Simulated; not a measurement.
# Hf3Ge: a trial structure relaxed, part 4 of 4

Aim: relax a trial structure of Hf3Ge and see where it ends.

DFT PBE, scalar-relativistic, plane waves, PAW. Earlier steps stand in the parts before.

### 5 Final relaxation

The end of the coarse run is made exact in the group found at a tolerance of 0.06 Å and reduced to its primitive cell.

input.yaml reads:

```yaml
crystal:
  lattice:
    - [5.8628027775, 0.0, 0.0]
    - [-2.9314013888, 5.0773361427, 0.0]
    - [0.0, 0.0, 2.9343341244]
  atoms:
    - { symbol: Hf, position: [0.5, 0.0, 0.0] }
    - { symbol: Hf, position: [0.0, 0.5, 0.0] }
    - { symbol: Hf, position: [0.5, 0.5, 0.0] }
    - { symbol: Ge, position: [0.0, 0.0, 0.0] }
basis:
  ecutwfc: 420
kpoints:
  mp_grid: { grid: [12, 12, 16] }
hamiltonian:
  xc: pbe
scf:
  occupations: { method: gaussian, width: 0.1 }
output:
  forces: true
  stress: true
  eigenvalues: true
relax:
  adjacent_minimum: "off"
  f_tol: 0.01
  max_steps: 80
  cell: { stress_tol: 0.05 }
```

Started as:

```bash
$ dft run input.yaml --threads 1 --pin off --max-ram 2560MiB --backend cpu --events-out ev --progress --plain --runs-dir out
```

The log of the run:

```text
Warning: RAYON_NUM_THREADS=1 ignored (pool sized by the plan → 1); use --threads N
Engine: dft, x86_64-unknown-linux-gnu
Pseudopotentials: kind: paw
Pseudopotential: Hf, paw, valence charge 26, recommended cutoff 420 eV (normal), Hf.paw
Pseudopotential: Ge, paw, valence charge 14, recommended cutoff 420 eV (normal), Ge.paw
Functional definition: PBE
  parameter kappa = 0.804
  parameter beta = 0.06672455060314922
  exchange = pbe_x(kappa = kappa, mu = beta*pi^2/3)
  correlation = pbe_c(beta = beta)
Crystal: 4 atoms, lattice volume = 87.348 Å³
Basis set: ecut = 420 eV, 1677 PW (Γ), exchange–correlation on 80×80×40 points (8 copies of the dense FFT grid, shifted against one another)
Bands: 56, of which v1, the nominal top of the filled ones, is band 46 counted from 1 (45 counted from 0)
Symmetry: 24 space group operations
Space group: P6/mmm (ITA 191), of the structure as read, at distance tolerance 4.4e-5 Å
k-points: 171 of 2304
Non-local potential: Hf, projectors of the file, l = 0: 3, l = 1: 2, l = 2: 2, l = 3: 3
Non-local potential: Ge, projectors of the file, l = 0: 2, l = 1: 2, l = 2: 3, l = 3: 1
PAW form: soft (Blöchl's): semilocal exchange-correlation on the pseudo side does not see the compensation charge
PAW one-centre angular grid: Hf, 590 points (default); XC on 64 Gauss nodes
PAW one-centre angular grid: Ge, 590 points (default); XC on 64 Gauss nodes
Initial density: superposition of atomic densities (neutral atoms: chi_scale 0, normalization atom), corrected by the library's trained network
Initial wavefunctions: pseudopotential atomic-orbital guess
Functional: x = pbe(κ = 0.804, μ = 0.2195149727645171), c = pbe(β = 0.06672455060314922)
SCF iter   1: F=—  HF=-51457.972939 eV  |F-HF|=—  |Δ(HF+E_count)|=         —  Δρ=3.66e-3  dr2=8.08e-3  ethr=1.77e-3  ⟨swp⟩=5.3  Hψ=28653  notcnv=0  defer=56
preconditioner: auto → Kerker (q_TF=auto, 2.752 Å⁻¹)  [metal: Δε(μ)=0.010 eV  Ē_g=18.119 eV  σ=0.100 eV  W_gap=0.06  n_scr=32 (ndim 8)  ℏωp=36.8 eV  f_vac=0.000  D(μ)=2.54/eV (n_scr^D=14)]
SCF iter   2: F=—  HF=-51457.972851 eV  |F-HF|=—  |Δ(HF+E_count)|=   8.84e-5  Δρ=2.19e-3  dr2=3.04e-3  ethr=8.78e-6  ⟨swp⟩=2.1  Hψ=14179  notcnv=0  defer=78
SCF iter   3: F=—  HF=-51457.973197 eV  |F-HF|=—  |Δ(HF+E_count)|=   3.46e-4  Δρ=4.60e-4  dr2=1.95e-4  ethr=3.30e-6  ⟨swp⟩=2.0  Hψ=14371  notcnv=0  defer=78
SCF iter   4: F=—  HF=-51457.972924 eV  |F-HF|=—  |Δ(HF+E_count)|=   2.73e-4  Δρ=2.57e-4  dr2=4.89e-5  ethr=2.12e-7  ⟨swp⟩=2.2  Hψ=16978  notcnv=0  defer=78
SCF iter   5: F=—  HF=-51457.972903 eV  |F-HF|=—  |Δ(HF+E_count)|=   2.16e-5  Δρ=7.12e-5  dr2=6.95e-6  ethr=5.31e-8  ⟨swp⟩=2.0  Hψ=16947  notcnv=0  defer=78
SCF iter   6: F=—  HF=-51457.972901 eV  |F-HF|=—  |Δ(HF+E_count)|=   2.10e-6  Δρ=2.21e-5  dr2=9.60e-7  ethr=7.55e-9  ⟨swp⟩=2.1  Hψ=16984  notcnv=0  defer=78
SCF iter   7: F=—  HF=-51457.972901 eV  |F-HF|=—  |Δ(HF+E_count)|=   1.03e-7  Δρ=8.60e-6  dr2=9.61e-8  ethr=1.09e-10  ⟨swp⟩=9.5  Hψ=48864  notcnv=0
SCF iter   8: F=-51457.972900 eV  HF=-51457.972900 eV  |F-HF|=3.27e-8  |Δ(HF+E_count)|=   8.99e-8  Δρ=3.87e-6  dr2=1.09e-8  ethr=1.04e-10  ⟨swp⟩=5.4  Hψ=37280  notcnv=0
SCF 1 converged in 8 iterations: F = -51457.972900 eV  dr2 = 1.09e-8
relax step   1: F+E_penalty+E_count = -51457.97290039 eV  Δ(F+E_penalty+E_count) = +0.000e0 eV  max|allowed force component| = 1.893e-29 eV/Å  Δτ_max = 0.0000 Å  P = -0.111 GPa  Ω = 87.348 Å³  (8 SCF iters, dr2 threshold 1.00e-7 eV, accepted)
Crystal: 4 atoms, lattice volume = 87.716 Å³
Basis set: ecut = 420 eV, 1703 PW (Γ), exchange–correlation on 80×80×40 points (8 copies of the dense FFT grid, shifted against one another)
Initial density: handed on by an earlier stage of this run
Initial wavefunctions: those handed on with the density
iter 1 solved again at ethr=3.81e-5 eV; its pass at ethr=3.10e-3 eV (dr2=3.50e-2 eV) is discarded
SCF iter   1: F=—  HF=-51457.973430 eV  |F-HF|=—  |Δ(HF+E_count)|=         —  Δρ=5.24e-3  dr2=3.60e-2  ethr=3.81e-5  ⟨swp⟩=1.5  Hψ=49725  notcnv=0
preconditioner: auto → Kerker (q_TF=auto, 2.750 Å⁻¹)  [metal: Δε(μ)=0.005 eV  Ē_g=18.105 eV  σ=0.100 eV  W_gap=0.03  n_scr=32 (ndim 8)  ℏωp=36.8 eV  f_vac=0.000  D(μ)=3.13/eV (n_scr^D=32)]
SCF iter   2: F=—  HF=-51457.966930 eV  |F-HF|=—  |Δ(HF+E_count)|=   6.50e-3  Δρ=3.16e-3  dr2=1.40e-2  ethr=3.81e-5  ⟨swp⟩=1.0  Hψ=9576  notcnv=0
SCF iter   3: F=—  HF=-51457.963005 eV  |F-HF|=—  |Δ(HF+E_count)|=   3.93e-3  Δρ=4.41e-4  dr2=1.65e-4  ethr=1.52e-5  ⟨swp⟩=2.0  Hψ=10928  notcnv=0
SCF iter   4: F=—  HF=-51457.962965 eV  |F-HF|=—  |Δ(HF+E_count)|=   4.01e-5  Δρ=2.92e-4  dr2=7.23e-5  ethr=1.79e-7  ⟨swp⟩=2.0  Hψ=17501  notcnv=0
SCF iter   5: F=—  HF=-51457.962916 eV  |F-HF|=—  |Δ(HF+E_count)|=   4.83e-5  Δρ=1.42e-4  dr2=1.89e-5  ethr=7.86e-8  ⟨swp⟩=2.0  Hψ=15758  notcnv=0
SCF iter   6: F=—  HF=-51457.962906 eV  |F-HF|=—  |Δ(HF+E_count)|=   9.86e-6  Δρ=4.37e-5  dr2=2.45e-6  ethr=2.05e-8  ⟨swp⟩=2.0  Hψ=17254  notcnv=0
SCF iter   7: F=—  HF=-51457.962905 eV  |F-HF|=—  |Δ(HF+E_count)|=   1.42e-6  Δρ=1.90e-5  dr2=4.00e-7  ethr=4.35e-10  ⟨swp⟩=6.6  Hψ=47282  notcnv=0
SCF iter   8: F=-51457.962905 eV  HF=-51457.962905 eV  |F-HF|=3.07e-9  |Δ(HF+E_count)|=   1.22e-7  Δρ=4.74e-6  dr2=1.78e-8  ethr=4.35e-10  ⟨swp⟩=4.2  Hψ=33445  notcnv=0
the search or the solves at the SCF's close seem to have found levels that the self-consistency loop had missed (the run counts 1). By its estimate they hold under 1e-12 electrons; where the run keeps them, the occupations were computed again with them
SCF 2 converged in 8 iterations: F = -51457.962905 eV  dr2 = 1.78e-8
relax step   2: F+E_penalty+E_count = -51457.96290490 eV  Δ(F+E_penalty+E_count) = +9.995e-3 eV  max|allowed force component| = 3.169e-29 eV/Å  Δτ_max = 0.0000 Å  P = +0.354 GPa  Ω = 87.716 Å³  energy of the carried Pulay correction = -1.866e-5 eV  (8 SCF iters, dr2 threshold 4.00e-7 eV, rejected (line search))
Crystal: 4 atoms, lattice volume = 87.660 Å³
Basis set: ecut = 420 eV, 1689 PW (Γ), exchange–correlation on 80×80×40 points (8 copies of the dense FFT grid, shifted against one another)
iter 1 solved again at ethr=9.73e-6 eV; its pass at ethr=3.10e-3 eV (dr2=8.95e-3 eV) is discarded
SCF iter   1: F=—  HF=-51457.991813 eV  |F-HF|=—  |Δ(HF+E_count)|=         —  Δρ=2.81e-3  dr2=9.88e-3  ethr=9.73e-6  ⟨swp⟩=2.0  Hψ=47800  notcnv=0
preconditioner: auto → Kerker (q_TF=auto, 2.750 Å⁻¹)  [metal: Δε(μ)=0.027 eV  Ē_g=18.099 eV  σ=0.100 eV  W_gap=0.15  n_scr=32 (ndim 8)  ℏωp=36.8 eV  f_vac=0.000  D(μ)=2.37/eV (n_scr^D=14)]
SCF iter   2: F=—  HF=-51457.989929 eV  |F-HF|=—  |Δ(HF+E_count)|=   1.88e-3  Δρ=1.75e-3  dr2=4.13e-3  ethr=9.73e-6  ⟨swp⟩=1.0  Hψ=9576  notcnv=0
SCF iter   3: F=—  HF=-51457.988650 eV  |F-HF|=—  |Δ(HF+E_count)|=   1.28e-3  Δρ=2.64e-4  dr2=5.25e-5  ethr=4.49e-6  ⟨swp⟩=2.1  Hψ=11296  notcnv=0
SCF iter   4: F=—  HF=-51457.988623 eV  |F-HF|=—  |Δ(HF+E_count)|=   2.66e-5  Δρ=1.91e-4  dr2=2.75e-5  ethr=5.71e-8  ⟨swp⟩=2.2  Hψ=17559  notcnv=0
SCF iter   5: F=—  HF=-51457.988590 eV  |F-HF|=—  |Δ(HF+E_count)|=   3.30e-5  Δρ=9.04e-5  dr2=7.23e-6  ethr=2.99e-8  ⟨swp⟩=2.0  Hψ=13988  notcnv=0
SCF iter   6: F=—  HF=-51457.988587 eV  |F-HF|=—  |Δ(HF+E_count)|=   3.53e-6  Δρ=2.31e-5  dr2=5.96e-7  ethr=7.86e-9  ⟨swp⟩=2.0  Hψ=16553  notcnv=0
SCF iter   7: F=—  HF=-51457.988586 eV  |F-HF|=—  |Δ(HF+E_count)|=   3.60e-7  Δρ=9.30e-6  dr2=7.71e-8  ethr=6.47e-10  ⟨swp⟩=2.0  Hψ=17457  notcnv=0
SCF iter   8: F=—  HF=-51457.988586 eV  |F-HF|=—  |Δ(HF+E_count)|=   4.13e-8  Δρ=3.16e-6  dr2=6.59e-9  ethr=8.38e-11  ⟨swp⟩=2.0  Hψ=15243  notcnv=0
SCF iter   9: F=—  HF=-51457.988586 eV  |F-HF|=—  |Δ(HF+E_count)|=   3.25e-9  Δρ=9.15e-7  dr2=9.94e-10  ethr=7.17e-12  ⟨swp⟩=2.0  Hψ=15558  notcnv=0
SCF iter  10: F=—  HF=-51457.988586 eV  |F-HF|=—  |Δ(HF+E_count)|=  2.91e-10  Δρ=2.25e-7  dr2=6.06e-11  ethr=1.08e-12  ⟨swp⟩=2.0  Hψ=17426  notcnv=0
SCF iter  11: F=-51457.988586 eV  HF=-51457.988586 eV  |F-HF|=2.91e-11  |Δ(HF+E_count)|=  7.28e-12  Δρ=7.69e-8  dr2=5.68e-12  ethr=1.00e-12  ⟨swp⟩=4.7  Hψ=35117  notcnv=0
SCF 3 converged in 11 iterations: F = -51457.988586 eV  dr2 = 5.68e-12
relax step   3: F+E_penalty+E_count = -51457.98858645 eV  Δ(F+E_penalty+E_count) = -1.569e-2 eV  max|allowed force component| = 1.010e-28 eV/Å  Δτ_max = 0.0000 Å  P = -0.147 GPa  Ω = 87.660 Å³  energy of the carried Pulay correction = -3.857e-5 eV  (11 SCF iters, accepted)
Crystal: 4 atoms, lattice volume = 87.472 Å³
iter 1 solved again at ethr=1.53e-7 eV; its pass at ethr=3.10e-3 eV (dr2=1.41e-4 eV) is discarded
SCF iter   1: F=—  HF=-51457.988793 eV  |F-HF|=—  |Δ(HF+E_count)|=         —  Δρ=2.05e-4  dr2=1.39e-4  ethr=1.53e-7  ⟨swp⟩=2.0  Hψ=39753  notcnv=0
preconditioner: auto → Kerker (q_TF=auto, 2.751 Å⁻¹)  [metal: Δε(μ)=0.021 eV  Ē_g=18.100 eV  σ=0.100 eV  W_gap=0.12  n_scr=32 (ndim 8)  ℏωp=36.8 eV  f_vac=0.000  D(μ)=2.48/eV (n_scr^D=14)]
SCF iter   2: F=—  HF=-51457.988749 eV  |F-HF|=—  |Δ(HF+E_count)|=   4.35e-5  Δρ=1.26e-4  dr2=5.79e-5  ethr=1.52e-7  ⟨swp⟩=1.1  Hψ=9596  notcnv=0
SCF iter   3: F=—  HF=-51457.988737 eV  |F-HF|=—  |Δ(HF+E_count)|=   1.24e-5  Δρ=3.93e-5  dr2=1.76e-6  ethr=6.30e-8  ⟨swp⟩=2.0  Hψ=15330  notcnv=0
SCF iter   4: F=—  HF=-51457.988736 eV  |F-HF|=—  |Δ(HF+E_count)|=   8.31e-7  Δρ=1.82e-5  dr2=3.54e-7  ethr=2.23e-10  ⟨swp⟩=6.5  Hψ=45840  notcnv=0
SCF iter   5: F=-51457.988736 eV  HF=-51457.988736 eV  |F-HF|=5.31e-8  |Δ(HF+E_count)|=   3.59e-8  Δρ=4.80e-6  dr2=5.59e-8  ethr=2.23e-10  ⟨swp⟩=4.7  Hψ=35695  notcnv=0
SCF 4 converged in 5 iterations: F = -51457.988736 eV  dr2 = 5.59e-8
relax step   4: F+E_penalty+E_count = -51457.98873612 eV  Δ(F+E_penalty+E_count) = -1.497e-4 eV  max|allowed force component| = 2.209e-29 eV/Å  Δτ_max = 0.0000 Å  P = +0.031 GPa  Ω = 87.472 Å³  energy of the carried Pulay correction = -1.030e-6 eV  (5 SCF iters, dr2 threshold 2.05e-7 eV, accepted)
Initial wavefunctions: pseudopotential atomic-orbital guess (no wavefunctions were taken with the density)
iter 1 solved again at ethr=6.85e-9 eV; its pass at ethr=3.10e-3 eV (dr2=6.30e-6 eV) is discarded
SCF iter   1: F=—  HF=-51457.988536 eV  |F-HF|=—  |Δ(HF+E_count)|=         —  Δρ=2.39e-4  dr2=1.11e-6  ethr=6.85e-9  ⟨swp⟩=4.4  Hψ=64654  notcnv=0
preconditioner: auto → Kerker (q_TF=auto, 2.751 Å⁻¹)  [metal: Δε(μ)=0.020 eV  Ē_g=18.101 eV  σ=0.100 eV  W_gap=0.11  n_scr=32 (ndim 8)  ℏωp=36.8 eV  f_vac=0.000  D(μ)=2.48/eV (n_scr^D=14)]
SCF iter   2: F=—  HF=-51457.988687 eV  |F-HF|=—  |Δ(HF+E_count)|=   1.51e-4  Δρ=1.22e-4  dr2=3.00e-7  ethr=1.20e-9  ⟨swp⟩=1.1  Hψ=9753  notcnv=0
SCF iter   3: F=—  HF=-51457.988741 eV  |F-HF|=—  |Δ(HF+E_count)|=   5.40e-5  Δρ=3.84e-6  dr2=1.42e-8  ethr=3.26e-10  ⟨swp⟩=2.0  Hψ=13594  notcnv=0
SCF iter   4: F=—  HF=-51457.988741 eV  |F-HF|=—  |Δ(HF+E_count)|=   6.80e-9  Δρ=1.73e-6  dr2=5.05e-9  ethr=1.54e-11  ⟨swp⟩=2.1  Hψ=17461  notcnv=0
SCF iter   5: F=—  HF=-51457.988741 eV  |F-HF|=—  |Δ(HF+E_count)|=   1.73e-9  Δρ=5.90e-7  dr2=2.50e-10  ethr=5.49e-12  ⟨swp⟩=2.0  Hψ=14557  notcnv=0
SCF iter   6: F=-51457.988741 eV  HF=-51457.988741 eV  |F-HF|=1.46e-11  |Δ(HF+E_count)|=  7.28e-11  Δρ=1.52e-7  dr2=1.06e-11  ethr=1.00e-12  ⟨swp⟩=6.5  Hψ=46540  notcnv=0
SCF 5 converged in 6 iterations: F = -51457.988741 eV  dr2 = 1.06e-11
relax step   5: F+E_penalty+E_count = -51457.98874054 eV  Δ(F+E_penalty+E_count) = -4.421e-6 eV  max|allowed force component| = 3.681e-29 eV/Å  Δτ_max = 0.0000 Å  P = +0.031 GPa  Ω = 87.472 Å³  stress off target by 3.72e-2 GPa  SCF on the basis re-selected at this cell (its energy is not comparable with the rows above)  (6 SCF iters)
basis re-selected at this cell: Δ(F+E_penalty+E_count) = -4.421e-6 eV, ΔP = -0.000 GPa vs the last step (what re-selecting the basis moved, of the pressure what is left beyond the Pulay correction that the steps carried, after the strain that the cell walked since its last selection, with what the two solves' SCF thresholds leave and, on support functions, any second-order correction that the steps lacked; it is no measure of the basis error at this ecutwfc). This SCF's stress stands 3.72e-2 GPa from its target on what of the cell is left free (relax.cell.stress_tol is 5.00e-2 GPa) and its largest allowed force component is 3.68e-29 eV/Å (relax.f_tol is 1.00e-2 eV/Å): within both
SCF converged after 6 iterations
Free energy (F): -51457.988741 eV
Harris-Foulkes:  -51457.988741 eV  (|F-HF|=1.46e-11)
Internal energy: -51457.976326 eV  (E = F + TS)
E sigma→0 (E₀):  -51457.982533 eV
Entropy (-TS):   -0.012415 eV (-3.104 meV/atom)
Fermi energy:    17.409970 eV
--- Per-component energies (eV) ---
  E_band       = -97.411010
  E_kinetic    = 1390.255168
  E_local      = -18530.280421  (includes V_loc(G=0)·N_el)
  E_nonlocal   = -3315.631106
  E_hartree    = 8635.091988
  E_xc         = -977.255319
  E_vxc        = -865.135487  (∫ρ·V_xc dr)
  E_paw        = -22802.846974  (= ΣΔE_a)
  E_vpaw       = 3953.196081  (= ΣTr[D̂ρ^β])
  E_aug_tail   = 0.000302  (compensation charges beyond the density's cutoff)
  E_ewald      = -15857.309963
  E_smearing   = -0.012415  (= −TS)
  E_closure    = 0.000000  (closes the sum)
  Σ components = -51457.988741   (vs F -51457.988741, Δ=0.00e0)
--- Forces (eV/Å), atoms counted from 1 ---
  atom   1  Hf     0.00000000    -0.00000000     0.00000000
  atom   2  Hf    -0.00000000     0.00000000     0.00000000
  atom   3  Hf    -0.00000000     0.00000000     0.00000000
  atom   4  Ge     0.00000000     0.00000000     0.00000000
  max |Σ_I F_I| component: 1.26e-29 eV/Å
--- Stress (GPa, compression-positive) ---
        0.037162      -0.000000      -0.000000
       -0.000000       0.037162      -0.000000
       -0.000000      -0.000000       0.018178
  P = ⅓ Tr σ = 0.0308 GPa (0.308 kbar)
--- Band table (eV; the first three rows and the last of 171) ---
  k-point 0: bands = ["-44.3669", "-44.2780", "-44.2780", "-13.7141", "-13.3756", "-13.3756", "-12.7792", "-12.7038", "-12.5780", "-12.5780", "-12.5225", "-12.5225", "-7.1171", "-6.9970", "-6.9970", "-6.9192", "-6.9192", "5.6683", "5.6694", "5.6694", "5.6733", "5.6869", "5.6869", "5.6967", "5.7003", "5.7048", "5.7048", "5.7236", "5.7236", "5.7386", "5.7416", "5.7416", "5.7534", "5.7633", "5.7633", "5.7870", "5.7870", "5.7963", "7.1818", "12.1730", "14.7795", "14.7795", "15.1766", "15.1766", "15.6649", "16.8275", "16.8275", "18.4898", "19.5959", "19.6288", "20.7599", "20.7599", "20.7787", "20.7787", "23.2740", "23.3902"]
  k-point 1: bands = ["-44.3652", "-44.2763", "-44.2763", "-13.7099", "-13.3720", "-13.3720", "-12.7766", "-12.7351", "-12.6070", "-12.6070", "-12.5201", "-12.5201", "-7.1136", "-6.9983", "-6.9983", "-6.9190", "-6.9190", "5.6699", "5.6710", "5.6710", "5.6737", "5.6874", "5.6874", "5.6983", "5.6993", "5.7039", "5.7039", "5.7227", "5.7227", "5.7353", "5.7428", "5.7428", "5.7531", "5.7635", "5.7635", "5.7841", "5.7841", "5.7965", "7.2443", "12.2614", "14.8692", "14.8692", "15.2011", "15.2011", "15.7413", "16.9448", "16.9448", "17.9703", "19.5868", "20.1313", "20.5089", "20.5089", "20.8012", "20.8012", "22.8513", "23.0811"]
  k-point 2: bands = ["-44.3602", "-44.2714", "-44.2714", "-13.6981", "-13.3618", "-13.3618", "-12.8235", "-12.7691", "-12.6887", "-12.6887", "-12.5131", "-12.5131", "-7.1036", "-7.0018", "-7.0018", "-6.9186", "-6.9186", "5.6724", "5.6756", "5.6756", "5.6770", "5.6888", "5.6888", "5.6965", "5.7011", "5.7011", "5.7027", "5.7203", "5.7203", "5.7259", "5.7464", "5.7464", "5.7522", "5.7642", "5.7642", "5.7764", "5.7764", "5.7970", "7.4291", "12.5120", "15.1080", "15.1080", "15.2693", "15.2693", "15.9566", "17.1459", "17.3140", "17.3140", "19.4985", "19.9220", "19.9220", "20.8663", "20.8663", "20.9055", "21.8090", "22.5930"]
  k-point 170: bands = ["-44.2770", "-44.2770", "-44.2332", "-13.3913", "-13.3913", "-13.3005", "-13.1942", "-13.1942", "-13.1677", "-12.8576", "-12.8576", "-12.5887", "-7.0290", "-7.0290", "-7.0209", "-6.9096", "-6.9096", "5.6764", "5.6764", "5.6866", "5.6899", "5.6929", "5.6993", "5.6993", "5.7147", "5.7147", "5.7207", "5.7207", "5.7218", "5.7277", "5.7277", "5.7319", "5.7362", "5.7362", "5.7545", "5.7615", "5.7615", "5.7768", "10.5820", "13.2857", "14.8734", "14.8734", "15.4894", "15.4894", "17.2033", "17.2033", "17.4885", "17.4885", "17.9041", "18.8701", "19.7851", "20.5570", "20.5570", "22.1115", "22.1115", "22.2220"]
--- Relaxed structure (4 steps of the walk, 3 accepted, 1 SCFs on fresh bases) ---
  F+E_penalty+E_count = -51457.98874054 eV   max|allowed force component| = 3.681e-29 eV/Å   (the final SCF, on the basis selected at the relaxed cell)
  cell:  # Å, volume = 87.4724 Å³
    - [5.828173217581816, 2.8697134473776018e-11, 1.6707329721600112e-45]
    - [-2.9140866088157598, 5.047346064067594, 2.9385396175698963e-34]
    - [1.6982639780831696e-34, 1.6982639780831696e-34, 2.973550956636723]
  atoms:
    - { symbol: Hf, position: [0.5, -9.452436706006577e-81, 3.8893845486632136e-62] }
    - { symbol: Hf, position: [-2.2710519075355627e-69, 0.5, 0.0] }
    - { symbol: Hf, position: [0.49999999999999994, 0.5, 0.0] }
    - { symbol: Ge, position: [-5.3127809778934635e-37, -9.26071717456096e-39, 2.1364374760975706e-87] }
```

It took 4.7 min on 1 thread of Intel Xeon at 2.70GHz, shared host; peak memory 0.84 GiB.

Relaxation path:

| step | E - E(step 1) (eV/cell) | largest force component (eV/Å) | pressure (GPa) | volume (Å³) |
| --- | --- | --- | --- | --- |
| 1 | 0.0000 | 0.0000 | -0.11 | 87.35 |
| 2 | 0.0100 | 0.0000 | 0.35 | 87.72 |
| 3 | -0.0157 | 0.0000 | -0.15 | 87.66 |
| 4 | -0.0158 | 0.0000 | 0.03 | 87.47 |
| 5 | -0.0158 | 0.0000 | 0.03 | 87.47 |

Step 1 is the start. Step 5 repeats the geometry before it on a plane-wave basis chosen anew for that cell, so its energy need not be comparable with the rows above. Step 2 was tried and not accepted.

|  | before | after | change |
| --- | --- | --- | --- |
| a (Å) | 5.863 | 5.828 | -0.6 % |
| b (Å) | 5.863 | 5.828 | -0.6 % |
| c (Å) | 2.934 | 2.974 | +1.3 % |
| volume (Å³/atom) | 21.84 | 21.87 | +0.1 % |
| shortest distance (Å) | 2.931 | 2.914 | -0.6 % |
| space group (0.01 Å) | P6/mmm | P6/mmm | same |

The run keeps the 24 symmetry operations of the start, so it could not have lowered the symmetry.

### 6 Results

What follows sums up all 4 parts. Changes of volume or cell count from the first structure of part 1.

| quantity | value |
| --- | --- |
| symmetry at the end (tolerance 0.05 Å) | space group P6/mmm (No. 191) |
| conventional cell | a = 5.828 Å, b = 5.828 Å, c = 2.974 Å, α = 90.00°, β = 90.00°, γ = 120.00° |
| volume | 21.87 Å³/atom |
| energy over the elements | +0.27 eV/atom |
| gap on the mesh | none (metal) |

What this shows: The symmetry goes from space group P-62m (No. 189) to space group P6/mmm (No. 191), and the volume per atom shrinks by 0.9 % from the first guess. The formation energy is positive, so the separate elements lie lower. No finished test with a distortion of lower symmetry is shown, so the end may be a saddle point. Spin-orbit coupling is left out for Hf.
